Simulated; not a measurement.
**TlS: what a guessed cell relaxes into**

Aim: relax a trial structure of TlS and see where it ends.

Method: DFT PBE, scalar-relativistic, plane waves, PAW.

## Step 1: Starting point

The structure is cubic, space group Fm-3m (No. 225). The conventional cell has a = 5.657 Å, b = 5.657 Å, c = 5.657 Å, α = 90.00°, β = 90.00°, γ = 90.00°. Tl (site symmetry m-3m) is surrounded by 6 S at 2.83 Å. Around S (site symmetry m-3m) lie 6 Tl at 2.83 Å.

Coordinates:

```
CELL_PARAMETERS angstrom
0.00000 2.82833 2.82833
2.82833 0.00000 2.82833
2.82833 2.82833 0.00000
ATOMIC_POSITIONS crystal
Tl 0.50000 0.50000 0.50000
S 0.00000 0.00000 0.00000
```

A structure generator made this guess: species swapped into a database cell of GaN (Fm-3m, No. 225), with Tl on the Ga sites and S on the N sites. Lengths come from tabulated atomic sizes and are only a guess.

## Step 2: The guess as it stands, on a coarse mesh

input.yaml reads:

```yaml
crystal:
  lattice:
    - [0.0, 2.82833272, 2.82833272]
    - [2.82833272, 0.0, 2.82833272]
    - [2.82833272, 2.82833272, 0.0]
  atoms:
    - { symbol: Tl, position: [0.5, 0.5, 0.5] }
    - { symbol: S, position: [0.0, 0.0, 0.0] }
basis:
  ecutwfc: 420
kpoints:
  mp_grid: { grid: [6, 6, 6] }
hamiltonian:
  xc: pbe
scf:
  occupations: { method: gaussian, width: 0.1 }
  lower_state_search: "off"
output:
  forces: true
  stress: true
  eigenvalues: true
```

Launch:

```sh
$ dft run input.yaml --threads 1 --pin off --max-ram 2560MiB --backend cpu --events-out ev --progress --plain --runs-dir out
```

What it wrote (excerpt; [...] marks lines left out):

```text
Warning: RAYON_NUM_THREADS=1 ignored (pool sized by the plan → 1); use --threads N
[...]
Pseudopotentials: kind: paw
Pseudopotential: Tl, paw, valence charge 13, recommended cutoff 420 eV (normal), Tl.paw
Pseudopotential: S, paw, valence charge 6, recommended cutoff 420 eV (normal), S.paw
Functional definition: PBE
[...]
Crystal: 2 atoms, lattice volume = 45.250 Å³
Basis set: ecut = 420 eV, 893 PW (Γ), exchange–correlation on 54×54×54 points (8 copies of the dense FFT grid, shifted against one another)
Bands: 14, of which v1, the nominal top of the filled ones, is band 10 counted from 1 (9 counted from 0)
Symmetry: 48 space group operations
Space group: Fm-3m (ITA 225), of the structure as read, at distance tolerance 3.6e-5 Å
k-points: 16 of 216
[...]
SCF iter   1: F=—  HF=-12346.452115 eV  |F-HF|=—  |Δ(HF+E_count)|=         —  Δρ=1.12e-3  dr2=6.78e-4  ethr=1.77e-3  ⟨swp⟩=5.8  Hψ=1275  notcnv=0
[...]
SCF iter   6: F=-12346.450587 eV  HF=-12346.450587 eV  |F-HF|=2.90e-8  |Δ(HF+E_count)|=   1.99e-7  Δρ=7.94e-6  dr2=4.03e-8  ethr=5.26e-10  ⟨swp⟩=3.6  Hψ=942  notcnv=0
[...]
SCF converged after 6 iterations
Free energy (F): -12346.450587 eV
[...]
E sigma→0 (E₀):  -12346.446876 eV
Entropy (-TS):   -0.007421 eV (-3.710 meV/atom)
Fermi energy:    9.471650 eV
[...]
--- Forces (eV/Å), atoms counted from 1 ---
  atom   1  Tl     0.00000000     0.00000000    -0.00000000
  atom   2  S     -0.00000000    -0.00000000     0.00000000
[...]
--- Stress (GPa, compression-positive) ---
        6.655948       0.000000       0.000000
        0.000000       6.655948       0.000000
       -0.000000       0.000000       6.655948
  P = ⅓ Tr σ = 6.6559 GPa (66.559 kbar)
--- Band table (eV; the first three rows and the last of 16) ---
  k-point 0: bands = ["-4.5883", "-1.7797", "-1.7797", "-1.7797", "-1.7724", "-1.7724", "6.0511", "7.2539", "7.2539", "7.2539", "17.1641", "17.1641", "17.1641", "17.5466"]
[...]
```

It took 0.86 s on 1 thread of Arm Neoverse V1, shared host; peak memory 0.27 GiB.

The probe gives pressure 6.7 GPa, largest force 0.00 eV/Å, gap on this mesh none (metal). A cheap, loose relaxation comes first.

## Step 3: Coarse relaxation

input.yaml: that of step 2 with these lines changed.

```diff
@@ -21 +21,6 @@
   eigenvalues: true
+relax:
+  adjacent_minimum: "off"
+  f_tol: 0.04
+  max_steps: 70
+  cell: { stress_tol: 0.4 }
```

Launch:

```sh
$ dft run input.yaml --threads 1 --pin off --max-ram 2560MiB --backend cpu --events-out ev --progress --plain --runs-dir out
```

What it wrote:

```text
Warning: RAYON_NUM_THREADS=1 ignored (pool sized by the plan → 1); use --threads N
Engine: dft, aarch64-unknown-linux-gnu
Pseudopotentials: kind: paw
Pseudopotential: Tl, paw, valence charge 13, recommended cutoff 420 eV (normal), Tl.paw
Pseudopotential: S, paw, valence charge 6, recommended cutoff 420 eV (normal), S.paw
Functional definition: PBE
  parameter kappa = 0.804
  parameter beta = 0.06672455060314922
  exchange = pbe_x(kappa = kappa, mu = beta*pi^2/3)
  correlation = pbe_c(beta = beta)
Crystal: 2 atoms, lattice volume = 45.250 Å³
Basis set: ecut = 420 eV, 893 PW (Γ), exchange–correlation on 54×54×54 points (8 copies of the dense FFT grid, shifted against one another)
Bands: 14, of which v1, the nominal top of the filled ones, is band 10 counted from 1 (9 counted from 0)
Symmetry: 48 space group operations
Space group: Fm-3m (ITA 225), of the structure as read, at distance tolerance 3.6e-5 Å
k-points: 16 of 216
Non-local potential: Tl, projectors of the file, l = 0: 2, l = 1: 2, l = 2: 2, l = 3: 1
Non-local potential: S, projectors of the file, l = 0: 2, l = 1: 2, l = 2: 2
PAW form: soft (Blöchl's): semilocal exchange-correlation on the pseudo side does not see the compensation charge
PAW one-centre angular grid: Tl, 590 points (default); XC on 64 Gauss nodes
PAW one-centre angular grid: S, 110 points (default); XC on 64 Gauss nodes
Initial density: superposition of atomic densities (neutral atoms: chi_scale 0, normalization atom), corrected by the library's trained network
Initial wavefunctions: pseudopotential atomic-orbital guess
Functional: x = pbe(κ = 0.804, μ = 0.2195149727645171), c = pbe(β = 0.06672455060314922)
SCF iter   1: F=—  HF=-12346.452115 eV  |F-HF|=—  |Δ(HF+E_count)|=         —  Δρ=1.12e-3  dr2=6.78e-4  ethr=1.77e-3  ⟨swp⟩=5.8  Hψ=1275  notcnv=0
preconditioner: auto → Kerker (q_TF=auto, 2.361 Å⁻¹)  [metal: Δε(μ)=0.140 eV  Ē_g=13.827 eV  σ=0.100 eV  W_gap=0.49  n_scr=14 (ndim 8)  ℏωp=24.1 eV  f_vac=0.000  D(μ)=1.48/eV (n_scr^D=14)]
SCF iter   2: F=—  HF=-12346.450539 eV  |F-HF|=—  |Δ(HF+E_count)|=   1.58e-3  Δρ=5.78e-4  dr2=1.17e-4  ethr=3.57e-6  ⟨swp⟩=2.1  Hψ=466  notcnv=0
SCF iter   3: F=—  HF=-12346.450586 eV  |F-HF|=—  |Δ(HF+E_count)|=   4.74e-5  Δρ=2.98e-4  dr2=3.24e-5  ethr=6.16e-7  ⟨swp⟩=1.4  Hψ=238  notcnv=0
SCF iter   4: F=—  HF=-12346.450583 eV  |F-HF|=—  |Δ(HF+E_count)|=   3.19e-6  Δρ=6.06e-5  dr2=2.73e-6  ethr=1.70e-7  ⟨swp⟩=2.4  Hψ=338  notcnv=0
SCF iter   5: F=—  HF=-12346.450586 eV  |F-HF|=—  |Δ(HF+E_count)|=   3.40e-6  Δρ=3.26e-5  dr2=6.32e-7  ethr=1.44e-8  ⟨swp⟩=2.2  Hψ=323  notcnv=0
SCF iter   6: F=-12346.450587 eV  HF=-12346.450587 eV  |F-HF|=2.89e-8  |Δ(HF+E_count)|=   1.98e-7  Δρ=7.94e-6  dr2=4.03e-8  ethr=5.26e-10  ⟨swp⟩=3.6  Hψ=948  notcnv=0
SCF 1 converged in 6 iterations: F = -12346.450587 eV  dr2 = 4.03e-8
relax step   1: F+E_penalty+E_count = -12346.45058658 eV  Δ(F+E_penalty+E_count) = +0.000e0 eV  max|allowed force component| = 3.151e-28 eV/Å  Δτ_max = 0.0000 Å  P = +6.656 GPa  Ω = 45.250 Å³  (6 SCF iters, dr2 threshold 1.00e-7 eV, accepted)
Crystal: 2 atoms, lattice volume = 52.164 Å³
Basis set: ecut = 420 eV, 965 PW (Γ), exchange–correlation on 54×54×54 points (8 copies of the dense FFT grid, shifted against one another)
Initial density: handed on by an earlier stage of this run
Initial wavefunctions: those handed on with the density
iter 1 solved again at ethr=3.11e-5 eV; its pass at ethr=3.10e-3 eV (dr2=5.91e-3 eV) is discarded
SCF iter   1: F=—  HF=-12346.537451 eV  |F-HF|=—  |Δ(HF+E_count)|=         —  Δρ=2.76e-3  dr2=5.58e-3  ethr=3.11e-5  ⟨swp⟩=1.1  Hψ=1514  notcnv=0
preconditioner: auto → LDOS  [insulator: Δε(μ)=0.153 eV  Ē_g=13.248 eV  σ=0.100 eV  W_gap=0.51  n_scr=14 (ndim 8)  ℏωp=22.4 eV  f_vac=0.014  D(μ)=1.52/eV (n_scr^D=14)  ε∞_Penn≈3.9  β→1.0]
SCF iter   2: F=—  HF=-12346.538387 eV  |F-HF|=—  |Δ(HF+E_count)|=   9.36e-4  Δρ=9.96e-4  dr2=6.92e-4  ethr=2.94e-5  ⟨swp⟩=2.0  Hψ=399  notcnv=0
preconditioner: auto → none  [insulator: Δε(μ)=0.159 eV  Ē_g=13.266 eV  σ=0.100 eV  W_gap=0.51  n_scr=14 (ndim 8)  ℏωp=22.4 eV  f_vac=0.007  D(μ)=1.53/eV (n_scr^D=14)  ε∞_Penn≈3.9  β→0.5]
SCF iter   3: F=—  HF=-12346.538440 eV  |F-HF|=—  |Δ(HF+E_count)|=   5.36e-5  Δρ=7.29e-4  dr2=5.07e-4  ethr=3.64e-6  ⟨swp⟩=2.0  Hψ=364  notcnv=0
SCF iter   4: F=—  HF=-12346.538266 eV  |F-HF|=—  |Δ(HF+E_count)|=   1.74e-4  Δρ=1.17e-4  dr2=8.56e-6  ethr=2.67e-6  ⟨swp⟩=2.4  Hψ=348  notcnv=0
SCF iter   5: F=—  HF=-12346.538250 eV  |F-HF|=—  |Δ(HF+E_count)|=   1.57e-5  Δρ=2.71e-5  dr2=1.86e-7  ethr=1.05e-9  ⟨swp⟩=4.2  Hψ=1156  notcnv=0
SCF iter   6: F=-12346.538250 eV  HF=-12346.538250 eV  |F-HF|=3.99e-9  |Δ(HF+E_count)|=   3.67e-7  Δρ=2.87e-6  dr2=2.10e-9  ethr=9.76e-10  ⟨swp⟩=2.1  Hψ=822  notcnv=0
SCF 2 converged in 6 iterations: F = -12346.538250 eV  dr2 = 2.10e-9
relax step   2: F+E_penalty+E_count = -12346.53825029 eV  Δ(F+E_penalty+E_count) = -8.766e-2 eV  max|allowed force component| = 8.638e-29 eV/Å  Δτ_max = 0.0000 Å  P = -1.387 GPa  Ω = 52.164 Å³  energy of the carried Pulay correction = -1.509e-3 eV  (6 SCF iters, dr2 threshold 2.00e-7 eV, accepted)
Crystal: 2 atoms, lattice volume = 50.826 Å³
iter 1 solved again at ethr=7.77e-7 eV; its pass at ethr=3.10e-3 eV (dr2=1.48e-4 eV) is discarded
SCF iter   1: F=—  HF=-12346.545781 eV  |F-HF|=—  |Δ(HF+E_count)|=         —  Δρ=4.39e-4  dr2=1.18e-4  ethr=7.77e-7  ⟨swp⟩=2.0  Hψ=1540  notcnv=0
preconditioner: auto → none  [insulator: Δε(μ)=0.167 eV  Ē_g=13.349 eV  σ=0.100 eV  W_gap=0.52  n_scr=14 (ndim 8)  ℏωp=22.7 eV  f_vac=0.002  D(μ)=1.51/eV (n_scr^D=14)  ε∞_Penn≈3.9]
SCF iter   2: F=—  HF=-12346.545764 eV  |F-HF|=—  |Δ(HF+E_count)|=   1.63e-5  Δρ=1.89e-4  dr2=1.70e-5  ethr=6.21e-7  ⟨swp⟩=2.6  Hψ=349  notcnv=0
SCF iter   3: F=—  HF=-12346.545775 eV  |F-HF|=—  |Δ(HF+E_count)|=   1.08e-5  Δρ=7.51e-5  dr2=4.20e-6  ethr=8.92e-8  ⟨swp⟩=2.4  Hψ=338  notcnv=0
SCF iter   4: F=—  HF=-12346.545777 eV  |F-HF|=—  |Δ(HF+E_count)|=   1.69e-6  Δρ=1.97e-5  dr2=2.43e-7  ethr=2.21e-8  ⟨swp⟩=2.3  Hψ=358  notcnv=0
SCF iter   5: F=-12346.545777 eV  HF=-12346.545777 eV  |F-HF|=8.72e-9  |Δ(HF+E_count)|=   1.48e-7  Δρ=3.14e-6  dr2=3.04e-9  ethr=1.05e-9  ⟨swp⟩=5.0  Hψ=1022  notcnv=0
SCF 3 converged in 5 iterations: F = -12346.545777 eV  dr2 = 3.04e-9
relax step   3: F+E_penalty+E_count = -12346.54577707 eV  Δ(F+E_penalty+E_count) = -7.527e-3 eV  max|allowed force component| = 1.155e-29 eV/Å  Δτ_max = 0.0000 Å  P = -0.318 GPa  Ω = 50.826 Å³  energy of the carried Pulay correction = -1.234e-3 eV  (5 SCF iters, dr2 threshold 2.00e-7 eV, accepted)
Basis set: ecut = 420 eV, 965 PW (Γ), exchange–correlation on 60×60×60 points (8 copies of the dense FFT grid, shifted against one another)
Initial wavefunctions: pseudopotential atomic-orbital guess (no wavefunctions were taken with the density)
iter 1 solved again at ethr=3.47e-7 eV; its pass at ethr=3.10e-3 eV (dr2=6.60e-5 eV) is discarded
SCF iter   1: F=—  HF=-12346.546817 eV  |F-HF|=—  |Δ(HF+E_count)|=         —  Δρ=1.56e-4  dr2=2.37e-6  ethr=3.47e-7  ⟨swp⟩=3.4  Hψ=1881  notcnv=0
preconditioner: auto → none  [insulator: Δε(μ)=0.165 eV  Ē_g=13.347 eV  σ=0.100 eV  W_gap=0.52  n_scr=14 (ndim 8)  ℏωp=22.7 eV  f_vac=0.003  D(μ)=1.51/eV (n_scr^D=14)  ε∞_Penn≈3.9]
SCF iter   2: F=—  HF=-12346.546841 eV  |F-HF|=—  |Δ(HF+E_count)|=   2.40e-5  Δρ=7.22e-5  dr2=3.90e-7  ethr=1.25e-8  ⟨swp⟩=2.1  Hψ=319  notcnv=0
SCF iter   3: F=—  HF=-12346.546845 eV  |F-HF|=—  |Δ(HF+E_count)|=   3.92e-6  Δρ=2.25e-5  dr2=6.03e-8  ethr=2.05e-9  ⟨swp⟩=2.8  Hψ=370  notcnv=0
SCF iter   4: F=—  HF=-12346.546846 eV  |F-HF|=—  |Δ(HF+E_count)|=   4.03e-7  Δρ=5.93e-6  dr2=1.25e-8  ethr=3.17e-10  ⟨swp⟩=2.0  Hψ=378  notcnv=0
SCF iter   5: F=-12346.546846 eV  HF=-12346.546846 eV  |F-HF|=7.33e-10  |Δ(HF+E_count)|=   1.49e-8  Δρ=1.31e-6  dr2=2.54e-10  ethr=6.74e-12  ⟨swp⟩=3.0  Hψ=867  notcnv=0
SCF 4 converged in 5 iterations: F = -12346.546846 eV  dr2 = 2.54e-10
relax step   4: F+E_penalty+E_count = -12346.54684576 eV  Δ(F+E_penalty+E_count) = -1.069e-3 eV  max|allowed force component| = 2.764e-29 eV/Å  Δτ_max = 0.0000 Å  P = -0.329 GPa  Ω = 50.826 Å³  stress off target by 3.29e-1 GPa  SCF on the basis re-selected at this cell (its energy is not comparable with the rows above)  (5 SCF iters)
basis re-selected at this cell: Δ(F+E_penalty+E_count) = -1.069e-3 eV, ΔP = -0.011 GPa vs the last step (what re-selecting the basis moved, of the pressure what is left beyond the Pulay correction that the steps carried, after the strain that the cell walked since its last selection, with what the two solves' SCF thresholds leave and, on support functions, any second-order correction that the steps lacked; it is no measure of the basis error at this ecutwfc). The dense FFT grid was sized anew with the basis: this SCF ran on 30×30×30 points, the steps before it on 27×27×27, so part of this shift can come from that change (see relax.cell in the input reference). This SCF's stress stands 3.29e-1 GPa from its target on what of the cell is left free (relax.cell.stress_tol is 4.00e-1 GPa) and its largest allowed force component is 2.76e-29 eV/Å (relax.f_tol is 4.00e-2 eV/Å): within both
SCF converged after 5 iterations
Free energy (F): -12346.546846 eV
Harris-Foulkes:  -12346.546846 eV  (|F-HF|=7.33e-10)
Internal energy: -12346.539309 eV  (E = F + TS)
E sigma→0 (E₀):  -12346.543077 eV
Entropy (-TS):   -0.007537 eV (-3.768 meV/atom)
Fermi energy:    7.578068 eV
--- Per-component energies (eV) ---
  E_band       = -10.365572
  E_kinetic    = 439.812042
  E_local      = -1074.136400  (includes V_loc(G=0)·N_el)
  E_nonlocal   = 346.638467
  E_hartree    = 392.780462
  E_xc         = -326.069276
  E_vxc        = -227.326209  (∫ρ·V_xc dr)
  E_paw        = -10766.553626  (= ΣΔE_a)
  E_vpaw       = -280.914414  (= ΣTr[D̂ρ^β])
  E_aug_tail   = 0.000035  (compensation charges beyond the density's cutoff)
  E_ewald      = -1359.011015
  E_smearing   = -0.007537  (= −TS)
  E_closure    = 0.000000  (closes the sum)
  Σ components = -12346.546846   (vs F -12346.546846, Δ=0.00e0)
--- Forces (eV/Å), atoms counted from 1 ---
  atom   1  Tl     0.00000000    -0.00000000    -0.00000000
  atom   2  S     -0.00000000    -0.00000000     0.00000000
  max |Σ_I F_I| component: 5.41e-29 eV/Å
--- Stress (GPa, compression-positive) ---
       -0.329067      -0.000000       0.000000
        0.000000      -0.329067      -0.000000
       -0.000000      -0.000000      -0.329067
  P = ⅓ Tr σ = -0.3291 GPa (-3.291 kbar)
--- Band table (eV; the first three rows and the last of 16) ---
  k-point 0: bands = ["-5.4792", "-3.2764", "-3.2764", "-3.2764", "-3.2666", "-3.2666", "3.9836", "5.8689", "5.8689", "5.8689", "15.2320", "15.2320", "15.2320", "15.4921"]
  k-point 1: bands = ["-5.2866", "-3.2969", "-3.2969", "-3.2797", "-3.2483", "-3.2483", "2.8750", "5.9777", "5.9777", "6.9363", "12.8372", "13.6415", "13.6415", "15.7536"]
  k-point 2: bands = ["-4.8325", "-3.3529", "-3.3529", "-3.2944", "-3.1952", "-3.1952", "1.4824", "6.2273", "6.2273", "8.2652", "10.7112", "12.0472", "12.0472", "16.3310"]
  k-point 15: bands = ["-5.0045", "-3.2999", "-3.2690", "-3.1943", "-3.1336", "-2.4119", "2.3633", "3.5043", "4.3175", "6.8496", "12.6383", "12.9761", "13.8367", "16.3448"]
--- Relaxed structure (3 steps of the walk, 3 accepted, 1 SCFs on fresh bases) ---
  F+E_penalty+E_count = -12346.54684576 eV   max|allowed force component| = 2.764e-29 eV/Å   (the final SCF, on the basis selected at the relaxed cell)
  cell:  # Å, volume = 50.8256 Å³
    - [1.292950653347256e-33, 2.9400231378087134, 2.9400231378087134]
    - [2.9400231378087134, 2.4839938660366006e-34, 2.9400231378087134]
    - [2.9400231378087134, 2.9400231378087134, 1.452181029375243e-33]
  atoms:
    - { symbol: Tl, position: [0.5, 0.5, 0.5] }
    - { symbol: S, position: [-3.7224817840088064e-33, 2.996143874933825e-33, 2.45139044312758e-33] }
```

Run time: 3.5 s. Hardware: 1 thread of Arm Neoverse V1, shared host; peak memory 0.29 GiB.

The steps of the relaxation:

| step | E - E(step 1) (eV/cell) | largest force component (eV/Å) | pressure (GPa) | volume (Å³) |
| --- | --- | --- | --- | --- |
| 1 | 0.0000 | 0.0000 | 6.66 | 45.25 |
| 2 | -0.0877 | 0.0000 | -1.39 | 52.16 |
| 3 | -0.0952 | 0.0000 | -0.32 | 50.83 |
| 4 | -0.0963 | 0.0000 | -0.33 | 50.83 |

Step 1 is the start. Step 4 repeats the geometry before it on a plane-wave basis chosen anew for that cell, so its energy need not be comparable with the rows above.

Lengths and angles in the start's conventional setting:

|  | before | after | change |
| --- | --- | --- | --- |
| a (Å) | 5.657 | 5.880 | +3.9 % |
| b (Å) | 5.657 | 5.880 | +3.9 % |
| c (Å) | 5.657 | 5.880 | +3.9 % |
| volume (Å³/atom) | 22.63 | 25.41 | +12.3 % |
| shortest distance (Å) | 2.828 | 2.940 | +3.9 % |
| space group (0.01 Å) | Fm-3m | Fm-3m | same |

The run keeps the 48 symmetry operations of the start, so it could not have lowered the symmetry.

## Step 4: Final relaxation

The end of the coarse run is made exact in the group found at a tolerance of 0.06 Å and reduced to its primitive cell.

input.yaml reads:

```yaml
crystal:
  lattice:
    - [0.0, 2.9400231378, 2.9400231378]
    - [2.9400231378, 0.0, 2.9400231378]
    - [2.9400231378, 2.9400231378, 0.0]
  atoms:
    - { symbol: Tl, position: [0.5, 0.5, 0.5] }
    - { symbol: S, position: [0.0, 0.0, 0.0] }
basis:
  ecutwfc: 420
kpoints:
  mp_grid: { grid: [16, 16, 16] }
hamiltonian:
  xc: pbe
scf:
  occupations: { method: gaussian, width: 0.1 }
output:
  forces: true
  stress: true
  eigenvalues: true
relax:
  adjacent_minimum: "off"
  f_tol: 0.01
  max_steps: 80
  cell: { stress_tol: 0.05 }
```

Launch:

```sh
$ dft run input.yaml --threads 1 --pin off --max-ram 2560MiB --backend cpu --events-out ev --progress --plain --runs-dir out
```

What it wrote (excerpt; [...] marks lines left out):

```text
Warning: RAYON_NUM_THREADS=1 ignored (pool sized by the plan → 1); use --threads N
[...]
Pseudopotentials: kind: paw
Pseudopotential: Tl, paw, valence charge 13, recommended cutoff 420 eV (normal), Tl.paw
Pseudopotential: S, paw, valence charge 6, recommended cutoff 420 eV (normal), S.paw
Functional definition: PBE
[...]
Crystal: 2 atoms, lattice volume = 50.826 Å³
Basis set: ecut = 420 eV, 965 PW (Γ), exchange–correlation on 60×60×60 points (8 copies of the dense FFT grid, shifted against one another)
Bands: 14, of which v1, the nominal top of the filled ones, is band 10 counted from 1 (9 counted from 0)
Symmetry: 48 space group operations
Space group: Fm-3m (ITA 225), of the structure as read, at distance tolerance 3.7e-5 Å
k-points: 145 of 4096
[...]
SCF iter   1: F=—  HF=-12346.577528 eV  |F-HF|=—  |Δ(HF+E_count)|=         —  Δρ=8.49e-4  dr2=4.90e-4  ethr=1.77e-3  ⟨swp⟩=5.4  Hψ=11441  notcnv=0
[...]
--- Stress (GPa, compression-positive) ---
       -0.003436      -0.000000      -0.000000
       -0.000000      -0.003436      -0.000000
       -0.000000      -0.000000      -0.003436
  P = ⅓ Tr σ = -0.0034 GPa (-0.034 kbar)
--- Band table (eV; the first three rows and the last of 145) ---
  k-point 0: bands = ["-5.3992", "-3.1187", "-3.1187", "-3.1187", "-3.1095", "-3.1095", "4.1859", "5.9960", "5.9960", "5.9960", "15.4667", "15.4667", "15.4667", "15.6570"]
[...]
--- Relaxed structure (3 steps of the walk, 3 accepted, 1 SCFs on fresh bases) ---
  F+E_penalty+E_count = -12346.57718596 eV   max|allowed force component| = 4.667e-29 eV/Å   (the final SCF, on the basis selected at the relaxed cell)
  cell:  # Å, volume = 50.2036 Å³
    - [-1.5923037602798717e-33, 2.927981117539312, 2.927981117539312]
    - [2.927981117539312, -7.388289447698607e-34, 2.927981117539312]
    - [2.927981117539312, 2.927981117539312, -5.22275633371798e-34]
  atoms:
    - { symbol: Tl, position: [0.5, 0.5, 0.5] }
    - { symbol: S, position: [1.4500315063234587e-36, -1.0235516515173671e-36, -1.8765113611084497e-36] }
```

It took 21 s on 1 thread of Arm Neoverse V1, shared host; peak memory 0.39 GiB.

Step by step:

| step | E - E(step 1) (eV/cell) | largest force component (eV/Å) | pressure (GPa) | volume (Å³) |
| --- | --- | --- | --- | --- |
| 1 | 0.0000 | 0.0000 | -0.55 | 50.83 |
| 2 | -0.0012 | 0.0000 | 0.12 | 50.07 |
| 3 | -0.0012 | 0.0000 | 0.00 | 50.20 |
| 4 | -0.0011 | 0.0000 | 0.00 | 50.20 |

Step 1 is the start. Step 4 repeats the geometry before it on a plane-wave basis chosen anew for that cell, so its energy need not be comparable with the rows above.

Lengths and angles in the start's conventional setting:

|  | before | after | change |
| --- | --- | --- | --- |
| a (Å) | 5.880 | 5.856 | -0.4 % |
| b (Å) | 5.880 | 5.856 | -0.4 % |
| c (Å) | 5.880 | 5.856 | -0.4 % |
| volume (Å³/atom) | 25.41 | 25.10 | -1.2 % |
| shortest distance (Å) | 2.940 | 2.928 | -0.4 % |
| space group (0.01 Å) | Fm-3m | Fm-3m | same |

Forces and stress were held to the start's 48 operations: a distortion of lower symmetry was not tested.

## Step 5: The same system, input altered

input.yaml reads:

```yaml
crystal:
  lattice:
    - [0.0, 2.9279811175, 2.9279811175]
    - [2.9279811175, 0.0, 2.9279811175]
    - [2.9279811175, 2.9279811175, 0.0]
  atoms:
    - { symbol: Tl, position: [0.5, 0.5, 0.5] }
    - { symbol: S, position: [0.0, 0.0, 0.0] }
basis:
  ecutwfc: 420
kpoints:
  mp_grid: { grid: [16, 16, 16], kspacing: 0.3 }
hamiltonian:
  xc: pbe
scf:
  occupations: { method: gaussian, width: 0.1 }
  max_iter: 50
output:
  forces: true
  eigenvalues: true
  stress: true
```

Launch:

```sh
$ dft run input.yaml --threads 1 --pin off --max-ram 2560MiB --backend cpu --events-out ev --progress --plain --runs-dir out
```

What it wrote:

```text
Error: invalid value for `kpoints.mp_grid.kspacing`: mutually exclusive with `grid` — set one or the other
```

Run time: 0.06 s. Hardware: 1 thread of Arm Neoverse V1, shared host; peak memory 0.072 GiB.

## Step 6: Why it ended so

Nothing was computed: the input was turned down at the start. The line that matters: «invalid value for `kpoints.mp_grid.kspacing`: mutually exclusive with `grid` — set one or the other»

The suspect setting: kpoints.mp_grid.kspacing is 0.3. The mesh can't be built from what was typed.

The cure: delete kpoints.mp_grid.kspacing.

## Step 7: Results

| quantity | value |
| --- | --- |
| symmetry at the end (tolerance 0.05 Å) | space group Fm-3m (No. 225) |
| conventional cell | a = 5.856 Å, b = 5.856 Å, c = 5.856 Å, α = 90.00°, β = 90.00°, γ = 90.00° |
| volume | 25.10 Å³/atom |
| energy over the elements | -0.18 eV/atom |
| gap on the mesh | none (metal) |

**Reading.** The space group Fm-3m (No. 225) is kept, and the volume per atom grows by 10.9 % from the first guess. A negative formation energy is needed for stability but isn't enough; other structures and compounds were not set against it here. No finished test with a distortion of lower symmetry is shown, so the end may be a saddle point. Spin-orbit coupling is left out for Tl. The final runs have no spin polarisation, so no magnetic state was tried and one may lie lower.
